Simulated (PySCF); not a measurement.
# How the numerical set-up moves the result for CsSi (quartet)

Which parts of the numerical set-up matter for CsSi (quartet)? Each run edits the base script.

Computed with PySCF 2.14.0. Level: method and basis as typed in the scripts.

4 further runs of the same task are left out: 1 for a known fault of the program, 3 that didn't finish.

## Step 1: The system as given

CsSi (quartet): 2 atoms, charge 0, spin multiplicity 4.

Bond lengths: Cs1–Si2 3.486 Å.

## Step 2: The base run

input.py

```python
from pyscf import gto, scf

mol = gto.M(
    atom='Cs 0 0 0; Si 0 0 3.486',
    basis='def2-svpd',
    ecp={'Cs': 'def2-svpd'},
    charge=0,
    spin=3,
    verbose=4,
)
mf = scf.UHF(mol)
mf.kernel()
mf.dip_moment()
print('orbital energies (hartree):', [e[max(0, n-3):n+3].round(4) for e, n in zip(mf.mo_energy, mol.nelec)])
```

Started as:

```
$ OMP_NUM_THREADS=1 python input.py
```

Its log is not repeated here.

Base result: E(SCF) = -308.653021 Eh, 13 cycles, ⟨S²⟩ = 3.751, μ = 12.25 D.

The bond length is a typed value, not an optimised one. The quartet is typed in the script; nothing here shows that it is the ground state.

## Step 3: Density fitting auto

Edit 1 changes density fitting: none → auto.

input.py, as its differences from that of step 2:

```diff
@@ -11,2 +11,3 @@
 mf = scf.UHF(mol)
+mf = mf.density_fit()
 mf.kernel()
```

Started as:

```
$ OMP_NUM_THREADS=1 python input.py
```

The log of the run:

```text
PySCF version 2.14.0

[INPUT] verbose = 4
[INPUT] num. atoms = 2
[INPUT] num. electrons = 23
[INPUT] charge = 0
[INPUT] spin (= nelec alpha-beta = 2S) = 3
[INPUT] symmetry False subgroup None
[INPUT] Mole.unit = angstrom
[INPUT] Symbol           X                Y                Z      unit          X                Y                Z       unit  Magmom
[INPUT]  1 Cs     0.000000000000   0.000000000000   0.000000000000 AA    0.000000000000   0.000000000000   0.000000000000 Bohr   0.0
[INPUT]  2 Si     0.000000000000   0.000000000000   3.486000000000 AA    0.000000000000   0.000000000000   6.587585270234 Bohr   0.0

nuclear repulsion = 19.1268871416868
number of shells = 21
number of NR pGTOs = 80
number of NR cGTOs = 51
basis = def2-svpd
ecp = {'Cs': 'def2-svpd'}

******** <class 'pyscf.df.df_jk.DFUHF'> ********
method = DFUHF
initial guess = minao
damping factor = 0
level_shift factor = 0
DIIS = <class 'pyscf.scf.diis.CDIIS'>
diis_start_cycle = 1
diis_space = 8
diis_damp = 0
SCF conv_tol = 1e-09
SCF conv_tol_grad = None
SCF max_cycles = 50
direct_scf = False
number electrons alpha = 13  beta = 10
Set gradient conv threshold to 3.16228e-05
******** <class 'pyscf.df.df.DF'> ********
auxbasis = def2-svp-jkfit
init E= -305.011455140564
[... the frontier-level lines of each cycle are left out ...]

cycle= 1 E= -308.617849830407  delta_E= -3.61  |g|= 0.224  |ddm|= 1.69
cycle= 2 E= -308.646252487062  delta_E= -0.0284  |g|= 0.0413  |ddm|= 0.526
cycle= 3 E= -308.650395880838  delta_E= -0.00414  |g|= 0.018  |ddm|= 0.198
cycle= 4 E= -308.652081477869  delta_E= -0.00169  |g|= 0.0103  |ddm|= 0.132
cycle= 5 E= -308.652890116327  delta_E= -0.000809  |g|= 0.00417  |ddm|= 0.126
cycle= 6 E= -308.653005341267  delta_E= -0.000115  |g|= 0.000923  |ddm|= 0.0596
cycle= 7 E= -308.653008613404  delta_E= -3.27e-06  |g|= 0.000376  |ddm|= 0.0104
cycle= 8 E= -308.653009107562  delta_E= -4.94e-07  |g|= 0.000184  |ddm|= 0.00282
cycle= 9 E= -308.653009259892  delta_E= -1.52e-07  |g|= 0.000106  |ddm|= 0.000826
cycle= 10 E= -308.653009331137  delta_E= -7.12e-08  |g|= 4.74e-05  |ddm|= 0.000657
cycle= 11 E= -308.653009346762  delta_E= -1.56e-08  |g|= 1.49e-05  |ddm|= 0.000396
cycle= 12 E= -308.653009348219  delta_E= -1.46e-09  |g|= 5e-06  |ddm|= 0.000129
cycle= 13 E= -308.653009348369  delta_E= -1.5e-10  |g|= 1.23e-06  |ddm|= 4.02e-05
Extra cycle  E= -308.653009348373  delta_E= -4.77e-12  |g|= 7.01e-07  |ddm|= 7.02e-06
converged SCF energy = -308.653009348373  <S^2> = 3.7510707  2S+1 = 4.0005353
Dipole moment(X, Y, Z, Debye):  0.00000,  0.00000, -12.25540
orbital energies (hartree): [array([-0.2106, -0.2026, -0.2026, -0.012 ,  0.0057,  0.0057]), array([-0.6926, -0.6857, -0.3337, -0.0123,  0.0055,  0.0055])]
```

Wall time 1.2 s (1 thread of Arm Neoverse N1, shared host).

Outcome: E(SCF) = -308.653009 Eh (+0.0003 eV from the base), 13 cycles, ⟨S²⟩ = 3.751, μ = 12.26 D.

## Step 4: X2c-svpall (core potential off, X2C on)

Edit 2 changes basis set: def2-svpd → x2c-svpall; core potential: on → off; spin-free X2C: off → on. The core potential changes with it: totals don't compare.

input.py, as its differences from that of step 2:

```diff
@@ -4,4 +4,3 @@
     atom='Cs 0 0 0; Si 0 0 3.486',
-    basis='def2-svpd',
-    ecp={'Cs': 'def2-svpd'},
+    basis='x2c-svpall',
     charge=0,
@@ -11,2 +10,3 @@
 mf = scf.UHF(mol)
+mf = mf.sfx2c1e()
 mf.kernel()
```

Started as:

```
$ OMP_NUM_THREADS=1 python input.py
```

The log of the run:

```text
[... 4 set-up lines left out, the same as in an earlier log ...]
[INPUT] num. electrons = 69
[... 8 set-up lines left out, the same as in an earlier log ...]
nuclear repulsion = 116.88653253253
number of shells = 7
number of NR pGTOs = 191
number of NR cGTOs = 72
basis = x2c-svpall
ecp = {}
[... 1 set-up line left out, the same as in an earlier log ...]
******** <class 'pyscf.x2c.sfx2c1e.sfX2C1eUHF'> ********
method = sfX2C1eUHF
[... 10 set-up lines left out, the same as in an earlier log ...]
direct_scf = True
direct_scf_tol = 1e-13
number electrons alpha = 36  beta = 33
[... 1 set-up line left out, the same as in an earlier log ...]
******** <class 'pyscf.x2c.sfx2c1e.SpinFreeX2CHelper'> ********
approx = 1e
xuncontract = 1
[... 1 set-up line left out, the same as in an earlier log ...]
init E= -8072.06908780592
[... the frontier-level lines of each cycle are left out ...]

cycle= 1 E= -8072.39120820591  delta_E= -0.322  |g|= 0.0707  |ddm|= 1.17
cycle= 2 E= -8072.40386152381  delta_E= -0.0127  |g|= 0.0316  |ddm|= 0.297
cycle= 3 E= -8072.40707268893  delta_E= -0.00321  |g|= 0.0154  |ddm|= 0.159
cycle= 4 E= -8072.40840892299  delta_E= -0.00134  |g|= 0.00712  |ddm|= 0.113
cycle= 5 E= -8072.40871055004  delta_E= -0.000302  |g|= 0.00367  |ddm|= 0.0499
cycle= 6 E= -8072.40878712581  delta_E= -7.66e-05  |g|= 0.00106  |ddm|= 0.0339
cycle= 7 E= -8072.40879141034  delta_E= -4.28e-06  |g|= 0.000411  |ddm|= 0.00715
cycle= 8 E= -8072.40879221153  delta_E= -8.01e-07  |g|= 0.00021  |ddm|= 0.00207
cycle= 9 E= -8072.40879246145  delta_E= -2.5e-07  |g|= 7.8e-05  |ddm|= 0.00128
cycle= 10 E= -8072.40879249552  delta_E= -3.41e-08  |g|= 1.87e-05  |ddm|= 0.000621
cycle= 11 E= -8072.40879249721  delta_E= -1.69e-09  |g|= 4.52e-06  |ddm|= 0.000142
cycle= 12 E= -8072.40879249729  delta_E= -7.91e-11  |g|= 1.36e-06  |ddm|= 2.97e-05
Extra cycle  E= -8072.4087924973  delta_E= -8.19e-12  |g|= 7.03e-07  |ddm|= 4.98e-06
converged SCF energy = -8072.4087924973  <S^2> = 3.7508645  2S+1 = 4.0004322
Dipole moment(X, Y, Z, Debye): -0.00000,  0.00000, -12.40994
orbital energies (hartree): [array([-0.2123, -0.2018, -0.2018, -0.0101,  0.0214,  0.0214]), array([-0.6958, -0.6897, -0.3365, -0.0106,  0.0215,  0.0215])]
```

Wall time 5 s (1 thread of Arm Neoverse N1, shared host); peak memory 0.17 GiB.

This run: E(SCF) = -8072.408792 Eh, 12 cycles, ⟨S²⟩ = 3.751, μ = 12.41 D.

## Step 5: Def2-svp

Edit 3 changes basis set: def2-svpd → def2-svp.

input.py, as its differences from that of step 2:

```diff
@@ -4,4 +4,4 @@
     atom='Cs 0 0 0; Si 0 0 3.486',
-    basis='def2-svpd',
-    ecp={'Cs': 'def2-svpd'},
+    basis='def2-svp',
+    ecp={'Cs': 'def2-svp'},
     charge=0,
```

Started as:

```
$ OMP_NUM_THREADS=1 python input.py
```

The log of the run:

```text
[... 14 set-up lines left out, the same as in an earlier log ...]
number of shells = 18
number of NR pGTOs = 71
number of NR cGTOs = 42
basis = def2-svp
ecp = {'Cs': 'def2-svp'}
[... 1 set-up line left out, the same as in an earlier log ...]
******** <class 'pyscf.scf.uhf.UHF'> ********
method = UHF
[... 14 set-up lines left out, the same as in an earlier log ...]
init E= -305.012640586157
[... the frontier-level lines of each cycle are left out ...]

cycle= 1 E= -308.617533718333  delta_E= -3.6  |g|= 0.223  |ddm|= 1.63
cycle= 2 E= -308.645168096194  delta_E= -0.0276  |g|= 0.0402  |ddm|= 0.51
cycle= 3 E= -308.649280240071  delta_E= -0.00411  |g|= 0.018  |ddm|= 0.183
cycle= 4 E= -308.651035141645  delta_E= -0.00175  |g|= 0.0104  |ddm|= 0.125
cycle= 5 E= -308.651870390642  delta_E= -0.000835  |g|= 0.00408  |ddm|= 0.119
cycle= 6 E= -308.651972298362  delta_E= -0.000102  |g|= 0.000999  |ddm|= 0.0488
cycle= 7 E= -308.651975705722  delta_E= -3.41e-06  |g|= 0.00039  |ddm|= 0.0106
cycle= 8 E= -308.651976261918  delta_E= -5.56e-07  |g|= 0.000157  |ddm|= 0.00217
cycle= 9 E= -308.651976371078  delta_E= -1.09e-07  |g|= 8.51e-05  |ddm|= 0.000712
cycle= 10 E= -308.651976411809  delta_E= -4.07e-08  |g|= 3.56e-05  |ddm|= 0.000499
cycle= 11 E= -308.651976419407  delta_E= -7.6e-09  |g|= 6.7e-06  |ddm|= 0.000286
cycle= 12 E= -308.651976419627  delta_E= -2.2e-10  |g|= 2.18e-06  |ddm|= 4.53e-05
Extra cycle  E= -308.651976419642  delta_E= -1.55e-11  |g|= 1.2e-06  |ddm|= 8.63e-06
converged SCF energy = -308.651976419642  <S^2> = 3.7508582  2S+1 = 4.0004291
Dipole moment(X, Y, Z, Debye): -0.00000, -0.00000, -12.36651
orbital energies (hartree): [array([-0.2108, -0.2019, -0.2019, -0.0117,  0.0214,  0.0214]), array([-0.6935, -0.6867, -0.3337, -0.0118,  0.0213,  0.0213])]
```

It took 1 s on 1 thread of Arm Neoverse N1, shared host.

Result: E(SCF) = -308.651976 Eh, 12 cycles, ⟨S²⟩ = 3.751, μ = 12.37 D.

## Step 6: Cartesian functions on

Edit 4 changes Cartesian functions: off → on.

input.py, as its differences from that of step 2:

```diff
@@ -8,2 +8,3 @@
     spin=3,
+    cart=True,
     verbose=4,
```

Started as:

```
$ OMP_NUM_THREADS=1 python input.py
```

The log of the run:

```text
[... 9 set-up lines left out, the same as in an earlier log ...]
[INPUT] Cartesian GTO integrals (6d 10f)
[... 6 set-up lines left out, the same as in an earlier log ...]
number of NR pGTOs = 84
number of NR cGTOs = 55
[... 19 set-up lines left out, the same as in an earlier log ...]
init E= -304.981039949785
[... the frontier-level lines of each cycle are left out ...]

cycle= 1 E= -308.622314707965  delta_E= -3.64  |g|= 0.227  |ddm|= 2.23
cycle= 2 E= -308.651066432024  delta_E= -0.0288  |g|= 0.0433  |ddm|= 0.843
cycle= 3 E= -308.655238804336  delta_E= -0.00417  |g|= 0.0183  |ddm|= 0.32
cycle= 4 E= -308.656916560792  delta_E= -0.00168  |g|= 0.0104  |ddm|= 0.193
cycle= 5 E= -308.657737357029  delta_E= -0.000821  |g|= 0.00426  |ddm|= 0.204
cycle= 6 E= -308.657858704562  delta_E= -0.000121  |g|= 0.000966  |ddm|= 0.12
cycle= 7 E= -308.657862479544  delta_E= -3.77e-06  |g|= 0.000369  |ddm|= 0.0179
cycle= 8 E= -308.657862970466  delta_E= -4.91e-07  |g|= 0.000191  |ddm|= 0.00463
cycle= 9 E= -308.657863137178  delta_E= -1.67e-07  |g|= 0.00011  |ddm|= 0.00228
cycle= 10 E= -308.657863214105  delta_E= -7.69e-08  |g|= 4.99e-05  |ddm|= 0.00178
cycle= 11 E= -308.657863231106  delta_E= -1.7e-08  |g|= 1.62e-05  |ddm|= 0.000496
cycle= 12 E= -308.657863232813  delta_E= -1.71e-09  |g|= 5.33e-06  |ddm|= 0.00033
cycle= 13 E= -308.657863232981  delta_E= -1.69e-10  |g|= 1.33e-06  |ddm|= 8.46e-05
Extra cycle  E= -308.657863232986  delta_E= -5.12e-12  |g|= 7.59e-07  |ddm|= 1.78e-05
converged SCF energy = -308.657863232986  <S^2> = 3.7510313  2S+1 = 4.0005156
Dipole moment(X, Y, Z, Debye): -0.00000,  0.00000, -12.26105
orbital energies (hartree): [array([-0.2107, -0.2029, -0.2029, -0.0124,  0.0057,  0.0057]), array([-0.6926, -0.6857, -0.3341, -0.0126,  0.0055,  0.0055])]
```

Run time: 1.2 s. Hardware: 1 thread of Arm Neoverse N1, shared host.

This run: E(SCF) = -308.657863 Eh (-0.1318 eV from the base), 13 cycles, ⟨S²⟩ = 3.751, μ = 12.26 D.

## Step 7: Core potential off

Edit 5 changes core potential: on → off. The core potential changes with it: totals don't compare.

input.py, as its differences from that of step 2:

```diff
@@ -5,3 +5,2 @@
     basis='def2-svpd',
-    ecp={'Cs': 'def2-svpd'},
     charge=0,
```

Started as:

```
$ OMP_NUM_THREADS=1 python input.py
```

The log of the run:

```text
[... 20 set-up lines left out, the same as in an earlier log ...]
WARN: ECP not specified. The basis set def2-svpd include an ECP. Recommended ECP: def2-SVPD.
[... 17 set-up lines left out, the same as in an earlier log ...]
init E= -708.813314235663
[... the frontier-level lines of each cycle are left out ...]

cycle= 1 E= -972.865634038043  delta_E= -264  |g|= 2.93  |ddm|= 65.2

cycle= 2 E= -980.758428587629  delta_E= -7.89  |g|= 1.58  |ddm|=  109
cycle= 3 E= -987.181629507093  delta_E= -6.42  |g|= 1.24  |ddm|=  110
cycle= 4 E= -988.258586831317  delta_E= -1.08  |g|= 0.627  |ddm|= 7.51

cycle= 5 E= -988.818992113166  delta_E= -0.56  |g|= 0.275  |ddm|= 22.4

cycle= 6 E= -988.91680075905  delta_E= -0.0978  |g|= 0.125  |ddm|= 7.84
cycle= 7 E= -988.955168295937  delta_E= -0.0384  |g|= 0.0405  |ddm|= 4.91
cycle= 8 E= -988.972371319814  delta_E= -0.0172  |g|= 0.0422  |ddm|= 1.41
cycle= 9 E= -988.986613672696  delta_E= -0.0142  |g|= 0.0202  |ddm|= 2.29
cycle= 10 E= -988.989097815484  delta_E= -0.00248  |g|= 0.00585  |ddm|= 1.46
cycle= 11 E= -988.989177659449  delta_E= -7.98e-05  |g|= 0.00263  |ddm|= 0.414
cycle= 12 E= -988.989197645824  delta_E= -2e-05  |g|= 0.000491  |ddm|= 0.157
cycle= 13 E= -988.989199125819  delta_E= -1.48e-06  |g|= 0.000227  |ddm|= 0.0241
cycle= 14 E= -988.989199333867  delta_E= -2.08e-07  |g|= 0.000149  |ddm|= 0.0089
cycle= 15 E= -988.989199440382  delta_E= -1.07e-07  |g|= 4.53e-05  |ddm|= 0.0104
cycle= 16 E= -988.989199453568  delta_E= -1.32e-08  |g|= 2.18e-05  |ddm|= 0.0026
cycle= 17 E= -988.989199458219  delta_E= -4.65e-09  |g|= 1.84e-05  |ddm|= 0.000722
cycle= 18 E= -988.989199462001  delta_E= -3.78e-09  |g|= 1.81e-05  |ddm|= 0.000337
cycle= 19 E= -988.989199462149  delta_E= -1.49e-10  |g|= 1.81e-05  |ddm|= 9.98e-06
Extra cycle  E= -988.989199464442  delta_E= -2.29e-09  |g|= 1.83e-05  |ddm|= 0.000128
converged SCF energy = -988.989199464442  <S^2> = 3.7564523  2S+1 = 4.0032248
Dipole moment(X, Y, Z, Debye):  0.00000, -0.00000, -51.57017
orbital energies (hartree): [array([-0.1915, -0.1561, -0.1528, -0.0071, -0.0066,  0.0075]), array([-0.4835, -0.3792, -0.2011, -0.0069, -0.0066,  0.0079])]
```

Run time: 1.2 s. Hardware: 1 thread of Arm Neoverse N1, shared host.

The core potential (off) was meant as a poor choice, so the numbers below may not describe CsSi (quartet) as the base run means it. Result: E(SCF) = -988.989199 Eh, ⟨S²⟩ = 3.756, μ = 51.57 D.

No relativity is included for the heavy element.

## Step 8: Comparison

| run | E(SCF) (hartree) | from base (eV) | cycles | gap, α spin (eV) | SCF dipole (D) | functions |
| --- | --- | --- | --- | --- | --- | --- |
| base | -308.653021 | 0 | 13 | 5.19 | 12.25 | 51 |
| density fitting auto | -308.653009 | +0.0003 | 13 | 5.19 | 12.26 | 51 |
| x2c-svpall (core potential off, X2C on) | -8072.408792 | not comparable | 12 | 5.22 | 12.41 | 72 |
| def2-svp | -308.651976 | +0.0284 | 12 | 5.18 | 12.37 | 42 |
| Cartesian functions on | -308.657863 | -0.1318 | 13 | 5.18 | 12.26 | 55 |
| core potential off (poor choice) | -988.989199 | not comparable | 19 | 3.96 | 51.57 | 51 |

Wall time on 1 thread of Arm Neoverse N1, shared host, start-up included: base 1.2 s; density fitting auto 1.2 s; x2c-svpall (core potential off, X2C on) 5 s; def2-svp 1 s; Cartesian functions on 1.2 s; core potential off (poor choice) 1.2 s.

The largest comparable shift of the SCF energy, -0.132 eV, comes with the run “Cartesian functions on”. def2-svp (42 functions) gives an energy 0.03 eV higher than def2-svpd (51). The dearest run is “x2c-svpall (core potential off, X2C on)”, at 5 s against 1.2 s. Rows marked «poor choice» come from settings spoiled on purpose.
